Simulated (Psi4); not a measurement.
# GaH2O2 (SMILES [OH][Ga][OH]): U-revPBE/def2-SVPD

What is the vertical ionisation energy of GaH2O2 at U-revPBE/def2-SVPD? 

The calculation is run with Psi4 1.11.

2 further runs of the same task are left out: 2 set aside as unsound or not needed.

**1. Starting point**

GaH2O2 has 5 atoms, charge 0, and is taken as a doublet. SMILES: `[OH][Ga][OH]`. The coordinates come from a PBE0-D4/def2-TZVP relaxation. This is one conformer, not always the lowest.

Bond lengths: O1–Ga2 1.804 Å, Ga2–O3 1.795 Å, O1–H4 0.960 Å, O3–H5 0.963 Å. Angles: O1–Ga2–O3 114.9°, Ga2–O1–H4 114.9°, Ga2–O3–H5 111.1°.

**2. The energy at U-revPBE/def2-SVPD**

gah2o2_ase.py

```python
import numpy as np
from ase.calculators.psi4 import Psi4
from ase import Atoms

atoms = Atoms(['O', 'Ga', 'O', 'H', 'H'], positions=[
    [-0.370600, 0.021600, -1.274400],
    [-0.311700, -0.753800, 0.353600],
    [0.618200, 0.154900, 1.591100],
    [-0.867400, -0.464600, -1.936500],
    [0.981500, 0.968200, 1.224700],
])
calc = Psi4(atoms=atoms, method='revpbe', basis='def2-SVPD', memory='2200MB', num_threads=1, charge=0, multiplicity=2, label='gah2o2', reference='uks')
calc.psi4.set_options({'puream': True, 'e_convergence': 1e-09, 'd_convergence': 1e-08, 'scf_type': 'pk', 'dft_radial_points': 99, 'dft_spherical_points': 590, 'maxiter': 100})
atoms.calc = calc

print(f'energy: {atoms.get_potential_energy():.6f} eV')
```

Command:

```bash
python gah2o2_ase.py
```

gah2o2.dat:

```text
[...]
  Running in c1 symmetry.
[...]
  Nuclear repulsion =  182.431292115847441
[...]
  Multiplicity = 2
[...]
  Nalpha       = 25
  Nbeta        = 24
[...]
    Number of basis functions: 100
[...]
   @UKS iter   1: -2074.13607544766228   -1.56808e+00   2.65100e-02 DIIS/ADIIS
[...]
   @UKS iter  15: -2075.99650619373688   -9.09495e-13   3.28833e-09 DIIS
[...]
   @S^2 Observed:                7.521672639E-01
[...]
    Orbital Energies [Eh]
    ---------------------
    Alpha Occupied:
       1A   -370.938205     2A    -45.331833     3A    -40.181082
       4A    -40.179191     5A    -40.177790     6A    -18.786198
       7A    -18.775774     8A     -5.286007     9A     -3.616084
      10A     -3.610982    11A     -3.607321    12A     -0.899504
      13A     -0.889817    14A     -0.746297    15A     -0.746105
      16A     -0.743855    17A     -0.739502    18A     -0.735530
      19A     -0.461338    20A     -0.427539    21A     -0.337833
      22A     -0.298568    23A     -0.288429    24A     -0.264809
      25A     -0.204177
    Alpha Virtual:
[...]
  @UKS Final Energy: -2075.99650619373688
   => Energetics <=
    Nuclear Repulsion Energy =            182.4312921158474410
    One-Electron Energy =               -3255.1778043403874108
    Two-Electron Energy =                1089.5165509829785151
    DFT Exchange-Correlation Energy =     -92.7665449521757068
    Empirical Dispersion Energy =           0.0000000000000000
    VV10 Nonlocal Energy =                  0.0000000000000000
    Total Energy =                      -2075.9965061937368773
[...]
 Multipole Moments:
 ------------------------------------------------------------------------------------
     Multipole            Electronic (a.u.)      Nuclear  (a.u.)        Total (a.u.)
 ------------------------------------------------------------------------------------
 L = 1.  Multiply by 2.5417464519 to convert [e a0] to [Debye]
 Dipole X            :         -1.7177846            1.3598250           -0.3579596
 Dipole Y            :         -3.5539822            3.2045837           -0.3493985
 Dipole Z            :          1.2027869           -1.6796047           -0.4768178
 Magnitude           :                                                    0.6910641
[...]
```

On the terminal:

```text
energy: -56490.742315 eV
```

It took 15 s on 1 thread of Intel Xeon 6975P-C (Granite Rapids), shared host; peak memory 1.1 GiB.

**3. The singlet cation**

run.py

```python
import psi4

psi4.set_memory('2200 MB')
psi4.set_num_threads(1)
psi4.set_output_file('psi4.out', False)

molecule = psi4.geometry("""
1 1
O     -0.70033250     0.04081808    -2.40826697
Ga    -0.58902763    -1.42447555     0.66820716
O      1.16822869     0.29271858     3.00674324
H     -1.63914844    -0.87796676    -3.65945464
H      1.85476619     1.82963283     2.31434758
units bohr
symmetry c1
no_reorient
no_com
""")

psi4.set_options({
    'basis': 'def2-SVPD',
    'puream': True,
    'e_convergence': 1e-09,
    'd_convergence': 1e-08,
    'scf_type': 'pk',
    'dft_radial_points': 99,
    'dft_spherical_points': 590,
})

result, w = psi4.energy('REVPBE', molecule=molecule, return_wfn=True)
print(f'total energy {result:.8f} hartree = {result * 27.211386:.5f} eV')
```

Command:

```bash
python run.py
```

psi4.out:

```text
[...]
  Running in c1 symmetry.
[...]
  Nuclear repulsion =  182.431292315846804
[...]
  Multiplicity = 1
[...]
  Nalpha       = 24
  Nbeta        = 24
[...]
    Number of basis functions: 100
[...]
   @RKS iter   1: -2074.03204519253495   -1.46404e+00   2.57451e-02 DIIS/ADIIS
[...]
   @RKS iter  13: -2075.66946022807952   -1.90994e-11   6.73496e-09 DIIS
[...]
    Orbital Energies [Eh]
    ---------------------
    Doubly Occupied:
       1A   -371.251236     2A    -45.642264     3A    -40.491349
       4A    -40.490764     5A    -40.487532     6A    -19.053844
       7A    -19.025334     8A     -5.596809     9A     -3.924751
      10A     -3.924503    11A     -3.915630    12A     -1.155158
      13A     -1.137564    14A     -1.054910    15A     -1.054782
      16A     -1.048729    17A     -1.040715    18A     -1.035043
      19A     -0.710157    20A     -0.670294    21A     -0.586480
      22A     -0.535398    23A     -0.531258    24A     -0.501636
[...]
  @RKS Final Energy: -2075.66946022807952
   => Energetics <=
    Nuclear Repulsion Energy =            182.4312923158468038
    One-Electron Energy =               -3241.2551869606541004
    Two-Electron Energy =                1075.6180419766978957
    DFT Exchange-Correlation Energy =     -92.4636075599703275
    Empirical Dispersion Energy =           0.0000000000000000
    VV10 Nonlocal Energy =                  0.0000000000000000
    Total Energy =                      -2075.6694602280795152
[...]
 Multipole Moments:
 ------------------------------------------------------------------------------------
     Multipole            Electronic (a.u.)      Nuclear  (a.u.)        Total (a.u.)
 ------------------------------------------------------------------------------------
 L = 1.  Multiply by 2.5417464519 to convert [e a0] to [Debye]
 Dipole X            :         13.3115872          -14.3010693           -0.9894821
 Dipole Y            :         38.7868222          -40.5387827           -1.7519605
 Dipole Z            :        -24.1409694           24.1571251            0.0161557
 Magnitude           :                                                    2.0121385
[...]
```

Standard output:

```text
total energy -2075.66946023 hartree = -56481.84289 eV
```

It took 9.3 s on 1 thread of Intel Xeon 6975P-C (Granite Rapids), shared host; peak memory 1.1 GiB.

**4. Results**

At U-revPBE/def2-SVPD:

```
                                          quantity           value
                      doublet GaH2O2: total energy  -2075.99651 Eh
                     doublet GaH2O2: dipole moment          1.76 D
doublet GaH2O2: HOMO energy (highest over α and β)        -5.56 eV
 doublet GaH2O2: LUMO energy (lowest over α and β)        -4.23 eV
                              doublet GaH2O2: ⟨S²⟩           0.752
                      singlet cation: total energy  -2075.66946 Eh
                       singlet cation: HOMO energy       -13.65 eV
                       singlet cation: LUMO energy       -12.19 eV
                     singlet cation: HOMO–LUMO gap         1.46 eV
vertical ionisation energy (to the singlet cation)        8.899 eV
```

**Reading.** Removing an electron at fixed nuclei costs 8.90 eV (205 kcal/mol). Only the singlet of the ionised species was computed; a triplet could lie lower.
